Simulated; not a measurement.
# Cu started in the widest void in zincblende BN, 65 atoms, charge +1, part 2 of 2

PAW. The steps go on from the part before.

## (4) Elastic band between the two sites

in.yaml reads:

```yaml
crystal:
  lattice:
    - [7.211591, 0.000000, 0.000000]
    - [0.000000, 7.211591, 0.000000]
    - [0.000000, 0.000000, 7.211591]
  atoms:
    - { symbol: B, position: [0.997170, 0.000703, 0.996822] }
    - { symbol: B, position: [0.994171, 0.994214, 0.497596] }
    - { symbol: B, position: [0.000923, 0.501591, 0.998182] }
    - { symbol: B, position: [0.998167, 0.501727, 0.499174] }
    - { symbol: B, position: [0.497781, 0.000715, 0.997600] }
    - { symbol: B, position: [0.491126, 0.985294, 0.499893] }
    - { symbol: B, position: [0.500641, 0.507963, 0.997740] }
    - { symbol: B, position: [0.491509, 0.532331, 0.520082] }
    - { symbol: B, position: [0.247860, 0.250942, 0.997640] }
    - { symbol: B, position: [0.209584, 0.219687, 0.479797] }
    - { symbol: B, position: [0.248412, 0.751529, 0.000180] }
    - { symbol: B, position: [0.242987, 0.751047, 0.500051] }
    - { symbol: B, position: [0.755112, 0.252950, 0.996062] }
    - { symbol: B, position: [0.761506, 0.250929, 0.495227] }
    - { symbol: B, position: [0.749203, 0.753525, 0.998069] }
    - { symbol: B, position: [0.750942, 0.753339, 0.498613] }
    - { symbol: B, position: [0.238857, 0.989038, 0.238186] }
    - { symbol: B, position: [0.247584, 0.000150, 0.750980] }
    - { symbol: B, position: [0.249955, 0.500062, 0.249897] }
    - { symbol: B, position: [0.243013, 0.508228, 0.757098] }
    - { symbol: B, position: [0.748910, 0.999856, 0.248067] }
    - { symbol: B, position: [0.748946, 0.001452, 0.749462] }
    - { symbol: B, position: [0.757870, 0.509928, 0.242262] }
    - { symbol: B, position: [0.751949, 0.503443, 0.750544] }
    - { symbol: B, position: [0.996517, 0.249634, 0.242374] }
    - { symbol: B, position: [0.997425, 0.251875, 0.750813] }
    - { symbol: B, position: [0.997360, 0.748700, 0.248237] }
    - { symbol: B, position: [0.997642, 0.752052, 0.749205] }
    - { symbol: B, position: [0.524495, 0.269200, 0.216568] }
    - { symbol: B, position: [0.501646, 0.259171, 0.762863] }
    - { symbol: B, position: [0.498566, 0.752293, 0.247487] }
    - { symbol: B, position: [0.498216, 0.754534, 0.755241] }
    - { symbol: N, position: [0.121872, 0.125061, 0.120005] }
    - { symbol: N, position: [0.115976, 0.121717, 0.629033] }
    - { symbol: N, position: [0.125203, 0.625067, 0.125329] }
    - { symbol: N, position: [0.121287, 0.627001, 0.625123] }
    - { symbol: N, position: [0.627719, 0.124157, 0.118668] }
    - { symbol: N, position: [0.626075, 0.126312, 0.626252] }
    - { symbol: N, position: [0.625373, 0.630427, 0.123106] }
    - { symbol: N, position: [0.630224, 0.634913, 0.628348] }
    - { symbol: N, position: [0.376835, 0.379457, 0.120008] }
    - { symbol: N, position: [0.384264, 0.405845, 0.655711] }
    - { symbol: N, position: [0.373140, 0.874424, 0.121365] }
    - { symbol: N, position: [0.371433, 0.872034, 0.629406] }
    - { symbol: N, position: [0.878224, 0.378029, 0.119878] }
    - { symbol: N, position: [0.875457, 0.377309, 0.624256] }
    - { symbol: N, position: [0.873648, 0.876196, 0.123498] }
    - { symbol: N, position: [0.872496, 0.876506, 0.624374] }
    - { symbol: N, position: [0.343168, 0.089737, 0.375640] }
    - { symbol: N, position: [0.373879, 0.128162, 0.874662] }
    - { symbol: N, position: [0.372620, 0.630177, 0.376667] }
    - { symbol: N, position: [0.373265, 0.632013, 0.879433] }
    - { symbol: N, position: [0.876234, 0.122938, 0.371968] }
    - { symbol: N, position: [0.873980, 0.126829, 0.873019] }
    - { symbol: N, position: [0.875754, 0.628158, 0.373715] }
    - { symbol: N, position: [0.875335, 0.627925, 0.874709] }
    - { symbol: N, position: [0.119010, 0.373066, 0.371205] }
    - { symbol: N, position: [0.123188, 0.377074, 0.875372] }
    - { symbol: N, position: [0.117259, 0.869672, 0.372386] }
    - { symbol: N, position: [0.123122, 0.876304, 0.874827] }
    - { symbol: N, position: [0.650512, 0.380282, 0.356223] }
    - { symbol: N, position: [0.630057, 0.379878, 0.878942] }
    - { symbol: N, position: [0.622903, 0.875852, 0.373610] }
    - { symbol: N, position: [0.624091, 0.878841, 0.874779] }
    - { symbol: Cu, position: [0.457589, 0.276832, 0.465230] }
  symmetry: { detect: false }
kpoints:
  mp_grid: { grid: [1, 1, 1], shift: [0.25, 0.25, 0.25] }
hamiltonian:
  xc: pbesol
total_charge: 1
scf:
  occupations: { method: fermi_dirac, width: 0.01 }
neb:
  images: 5
  f_tol: 0.06
  max_iterations: 90
  relax_end_points: true
  final_atoms:
    - { symbol: B, position: [0.997170, 0.000703, 0.996822] }
    - { symbol: B, position: [0.994171, 0.994214, 0.497596] }
    - { symbol: B, position: [0.000923, 0.501591, 0.998182] }
    - { symbol: B, position: [0.998167, 0.501727, 0.499174] }
    - { symbol: B, position: [0.497781, 0.000715, 0.997600] }
    - { symbol: B, position: [0.491126, 0.985294, 0.499893] }
    - { symbol: B, position: [0.500641, 0.507963, 0.997740] }
    - { symbol: B, position: [0.491509, 0.532331, 0.520082] }
    - { symbol: B, position: [0.247860, 0.250942, 0.997640] }
    - { symbol: B, position: [0.209584, 0.219687, 0.479797] }
    - { symbol: B, position: [0.248412, 0.751529, 0.000180] }
    - { symbol: B, position: [0.242987, 0.751047, 0.500051] }
    - { symbol: B, position: [0.755112, 0.252950, 0.996062] }
    - { symbol: B, position: [0.761506, 0.250929, 0.495227] }
    - { symbol: B, position: [0.749203, 0.753525, 0.998069] }
    - { symbol: B, position: [0.750942, 0.753339, 0.498613] }
    - { symbol: B, position: [0.238857, 0.989038, 0.238186] }
    - { symbol: B, position: [0.247584, 0.000150, 0.750980] }
    - { symbol: B, position: [0.249955, 0.500062, 0.249897] }
    - { symbol: B, position: [0.243013, 0.508228, 0.757098] }
    - { symbol: B, position: [0.748910, 0.999856, 0.248067] }
    - { symbol: B, position: [0.748946, 0.001452, 0.749462] }
    - { symbol: B, position: [0.757870, 0.509928, 0.242262] }
    - { symbol: B, position: [0.751949, 0.503443, 0.750544] }
    - { symbol: B, position: [0.996517, 0.249634, 0.242374] }
    - { symbol: B, position: [0.997425, 0.251875, 0.750813] }
    - { symbol: B, position: [0.997360, 0.748700, 0.248237] }
    - { symbol: B, position: [0.997642, 0.752052, 0.749205] }
    - { symbol: B, position: [0.524495, 0.269200, 0.216568] }
    - { symbol: B, position: [0.501646, 0.259171, 0.762863] }
    - { symbol: B, position: [0.498566, 0.752293, 0.247487] }
    - { symbol: B, position: [0.498216, 0.754534, 0.755241] }
    - { symbol: N, position: [0.121872, 0.125061, 0.120005] }
    - { symbol: N, position: [0.115976, 0.121717, 0.629033] }
    - { symbol: N, position: [0.125203, 0.625067, 0.125329] }
    - { symbol: N, position: [0.121287, 0.627001, 0.625123] }
    - { symbol: N, position: [0.627719, 0.124157, 0.118668] }
    - { symbol: N, position: [0.626075, 0.126312, 0.626252] }
    - { symbol: N, position: [0.625373, 0.630427, 0.123106] }
    - { symbol: N, position: [0.630224, 0.634913, 0.628348] }
    - { symbol: N, position: [0.376835, 0.379457, 0.120008] }
    - { symbol: N, position: [0.384264, 0.405845, 0.655711] }
    - { symbol: N, position: [0.373140, 0.874424, 0.121365] }
    - { symbol: N, position: [0.371433, 0.872034, 0.629406] }
    - { symbol: N, position: [0.878224, 0.378029, 0.119878] }
    - { symbol: N, position: [0.875457, 0.377309, 0.624256] }
    - { symbol: N, position: [0.873648, 0.876196, 0.123498] }
    - { symbol: N, position: [0.872496, 0.876506, 0.624374] }
    - { symbol: N, position: [0.343168, 0.089737, 0.375640] }
    - { symbol: N, position: [0.373879, 0.128162, 0.874662] }
    - { symbol: N, position: [0.372620, 0.630177, 0.376667] }
    - { symbol: N, position: [0.373265, 0.632013, 0.879433] }
    - { symbol: N, position: [0.876234, 0.122938, 0.371968] }
    - { symbol: N, position: [0.873980, 0.126829, 0.873019] }
    - { symbol: N, position: [0.875754, 0.628158, 0.373715] }
    - { symbol: N, position: [0.875335, 0.627925, 0.874709] }
    - { symbol: N, position: [0.119010, 0.373066, 0.371205] }
    - { symbol: N, position: [0.123188, 0.377074, 0.875372] }
    - { symbol: N, position: [0.117259, 0.869672, 0.372386] }
    - { symbol: N, position: [0.123122, 0.876304, 0.874827] }
    - { symbol: N, position: [0.650512, 0.380282, 0.356223] }
    - { symbol: N, position: [0.630057, 0.379878, 0.878942] }
    - { symbol: N, position: [0.622903, 0.875852, 0.373610] }
    - { symbol: N, position: [0.624091, 0.878841, 0.874779] }
    - { symbol: Cu, position: [0.582589, 0.151832, 0.340230] }
```

Command:

```
$ dft run in.yaml --threads 8 --pin off --max-ram 118750MiB --runs-dir r --events-out ev --progress --plain --backend cuda --devices 0, --max-vram 170GiB
```

The log of this run was not kept. Its report gave:

```tsv
item	value
plane waves	7249
k points	1
bands	202
electrons	274
SCF iterations of the last step	6
free energy (eV)	-23672.4816
E at zero smearing (eV)	-23672.4816
Fermi energy (eV)	14.409
largest force (eV/Å)	0.061 on atom 65
```

Run time: 32 s. Hardware: 1 × NVIDIA GB200 with 8 threads of Arm Neoverse-V2, shared host; peak host memory 2 GiB.

Images of the final band:

```tsv
image	path (Å)	energy (eV)	Cu65: x	y	z (Å)
0	0.00	0.000	3.296	1.995	3.357
1	0.19	0.010	3.362	1.901	3.359
2	0.37	0.034	3.453	1.841	3.329
3	0.56	0.039	3.548	1.768	3.327
4	0.75	0.036	3.625	1.676	3.322
5	0.93	0.013	3.678	1.585	3.348
6	1.12	0.000	3.768	1.512	3.346
```

At the highest image the nearest atoms to Cu65 are N49 at 1.69 Å, N61 at 1.73 Å, B29 at 1.81 Å, N42 at 1.84 Å, N38 at 1.84 Å.

The barrier read from these images is 0.04 eV, at the single k point (¼, ¼, ¼) in a cell of 65 atoms; the order of the top was left open.

## (5) HSE06 single point

in.yaml reads:

```yaml
crystal:
  lattice:
    - [7.211591, 0.000000, 0.000000]
    - [0.000000, 7.211591, 0.000000]
    - [0.000000, 0.000000, 7.211591]
  atoms:
    - { symbol: B, position: [0.997874, 0.000751, 0.997664] }
    - { symbol: B, position: [0.996310, 0.995971, 0.498320] }
    - { symbol: B, position: [0.001363, 0.501617, 0.996775] }
    - { symbol: B, position: [0.999805, 0.502970, 0.497862] }
    - { symbol: B, position: [0.497943, 0.999890, 0.997092] }
    - { symbol: B, position: [0.485799, 0.976158, 0.496120] }
    - { symbol: B, position: [0.500558, 0.507083, 0.994961] }
    - { symbol: B, position: [0.500393, 0.520446, 0.500845] }
    - { symbol: B, position: [0.247693, 0.250144, 0.997096] }
    - { symbol: B, position: [0.223581, 0.237590, 0.495782] }
    - { symbol: B, position: [0.248564, 0.750095, 0.997713] }
    - { symbol: B, position: [0.243809, 0.748569, 0.498363] }
    - { symbol: B, position: [0.754885, 0.252750, 0.994934] }
    - { symbol: B, position: [0.768010, 0.252686, 0.500471] }
    - { symbol: B, position: [0.749427, 0.753559, 0.996773] }
    - { symbol: B, position: [0.750799, 0.752035, 0.497847] }
    - { symbol: B, position: [0.238089, 0.990245, 0.239616] }
    - { symbol: B, position: [0.246873, 0.999051, 0.750543] }
    - { symbol: B, position: [0.249429, 0.500745, 0.248102] }
    - { symbol: B, position: [0.245826, 0.504086, 0.751794] }
    - { symbol: B, position: [0.748582, 0.001569, 0.248074] }
    - { symbol: B, position: [0.751771, 0.998120, 0.751667] }
    - { symbol: B, position: [0.760152, 0.512348, 0.239283] }
    - { symbol: B, position: [0.751075, 0.503247, 0.748901] }
    - { symbol: B, position: [0.999055, 0.250665, 0.244252] }
    - { symbol: B, position: [0.998621, 0.250838, 0.752119] }
    - { symbol: B, position: [0.997798, 0.749974, 0.247356] }
    - { symbol: B, position: [0.998555, 0.750776, 0.748217] }
    - { symbol: B, position: [0.521200, 0.273273, 0.213472] }
    - { symbol: B, position: [0.501171, 0.253458, 0.761297] }
    - { symbol: B, position: [0.498501, 0.751293, 0.244334] }
    - { symbol: B, position: [0.498623, 0.750883, 0.752179] }
    - { symbol: N, position: [0.122156, 0.125336, 0.120540] }
    - { symbol: N, position: [0.116677, 0.122810, 0.629263] }
    - { symbol: N, position: [0.124966, 0.625512, 0.123417] }
    - { symbol: N, position: [0.122739, 0.625823, 0.623966] }
    - { symbol: N, position: [0.627891, 0.127191, 0.118099] }
    - { symbol: N, position: [0.633772, 0.124444, 0.636305] }
    - { symbol: N, position: [0.625879, 0.630584, 0.119891] }
    - { symbol: N, position: [0.626671, 0.630545, 0.625445] }
    - { symbol: N, position: [0.375085, 0.380063, 0.118116] }
    - { symbol: N, position: [0.372437, 0.386417, 0.636821] }
    - { symbol: N, position: [0.373154, 0.874348, 0.120557] }
    - { symbol: N, position: [0.370664, 0.868924, 0.629265] }
    - { symbol: N, position: [0.878396, 0.378074, 0.119838] }
    - { symbol: N, position: [0.878251, 0.378778, 0.625385] }
    - { symbol: N, position: [0.873339, 0.877133, 0.123390] }
    - { symbol: N, position: [0.873592, 0.874975, 0.623951] }
    - { symbol: N, position: [0.337645, 0.089733, 0.379991] }
    - { symbol: N, position: [0.373734, 0.125946, 0.874732] }
    - { symbol: N, position: [0.373256, 0.628362, 0.372680] }
    - { symbol: N, position: [0.373841, 0.627750, 0.874612] }
    - { symbol: N, position: [0.876163, 0.125403, 0.372608] }
    - { symbol: N, position: [0.875460, 0.126055, 0.874509] }
    - { symbol: N, position: [0.877158, 0.629352, 0.372336] }
    - { symbol: N, position: [0.875203, 0.627393, 0.873317] }
    - { symbol: N, position: [0.122106, 0.374799, 0.372168] }
    - { symbol: N, position: [0.124454, 0.376464, 0.874288] }
    - { symbol: N, position: [0.117335, 0.869528, 0.372106] }
    - { symbol: N, position: [0.123143, 0.875342, 0.874326] }
    - { symbol: N, position: [0.646227, 0.398047, 0.361020] }
    - { symbol: N, position: [0.627375, 0.379519, 0.875628] }
    - { symbol: N, position: [0.622646, 0.874357, 0.372201] }
    - { symbol: N, position: [0.624258, 0.876704, 0.874271] }
    - { symbol: Cu, position: [0.491933, 0.245201, 0.461396] }
  symmetry: { detect: false }
kpoints:
  mp_grid: { grid: [1, 1, 1], shift: [0.25, 0.25, 0.25] }
hamiltonian:
  xc: hse06
total_charge: 1
scf:
  occupations: { method: fermi_dirac, width: 0.01 }
output:
  forces: true
  eigenvalues: true
  populations: true
  charged_corrections: { epsilon: 7.1 }
  eigenstates: { kpoints: [[0.25, 0.25, 0.25]], e_range: [-6.0, 6.0], localisation: true }
```

Command:

```
$ dft run in.yaml --threads 8 --pin off --max-ram 118750MiB --runs-dir r --events-out ev --progress --plain --backend cuda --devices 0, --max-vram 170GiB
```

Only the run's report was kept, not its log:

```tsv
item	value
plane waves	7249
k points	1
bands	202
electrons	274
SCF iterations	16
outer exchange loops	2
free energy (eV)	-23983.0511
E at zero smearing (eV)	-23983.0511
Fermi energy (eV)	14.346
largest force (eV/Å)	0.309 on atom 65
monopole term (eV)	0.399
```

Wall time 5.3 s (1 × NVIDIA GB200 with 8 threads of Arm Neoverse-V2, shared host); peak host memory 2.2 GiB.

Top filled level 11.364 eV, lowest empty level 17.328 eV: 5.96 eV apart at the single k point (¼, ¼, ¼).

The states next to the gap (eigenstates.tsv), from the top filled level:

```tsv
level (eV)	spin	filling	atoms sharing it	main element	its share	largest atom
0.00	both	2.00	9.4	N	0.68	N49 (0.26)
5.96	both	0.00	10.6	B	0.56	B29 (0.26)
6.51	both	0.00	51.6	B	0.56	–
```

## (6) Results

This closing draws on all 2 parts.

| level | time | top filled to lowest empty (eV) |
| --- | --- | --- |
| PBEsol, relaxation | 15 s (GPU) | 4.49 |
| HSE06 | 5.4 s (GPU) | 6.08 |
| HSE06, at the band's top | 5.3 s (GPU) | 5.96 |

| quantity | value |
| --- | --- |
| relaxation | 25 recorded steps, 8.27 eV gained |
| largest shift | 1.15 Å (Cu65) |
| barrier forwards, backwards | 0.04, 0.04 eV |
| jump | Cu by 0.68 Å |
| band iterations | 13 |
| top less start by HSE06 | 0.08 eV |

**Reading.** The relaxation lowers the energy by 8.27 eV; the largest shift is 1.15 Å (Cu65). The cell's size and k points aren't converged for it. The program's check left the order of the top open. On the same two geometries HSE06 gives 0.08 eV. At the same k points, PBEsol gives a spacing 1.59 eV smaller than the 6.08 eV of HSE06. In a defect cell this spacing can involve defect levels, so it need not be the gap.
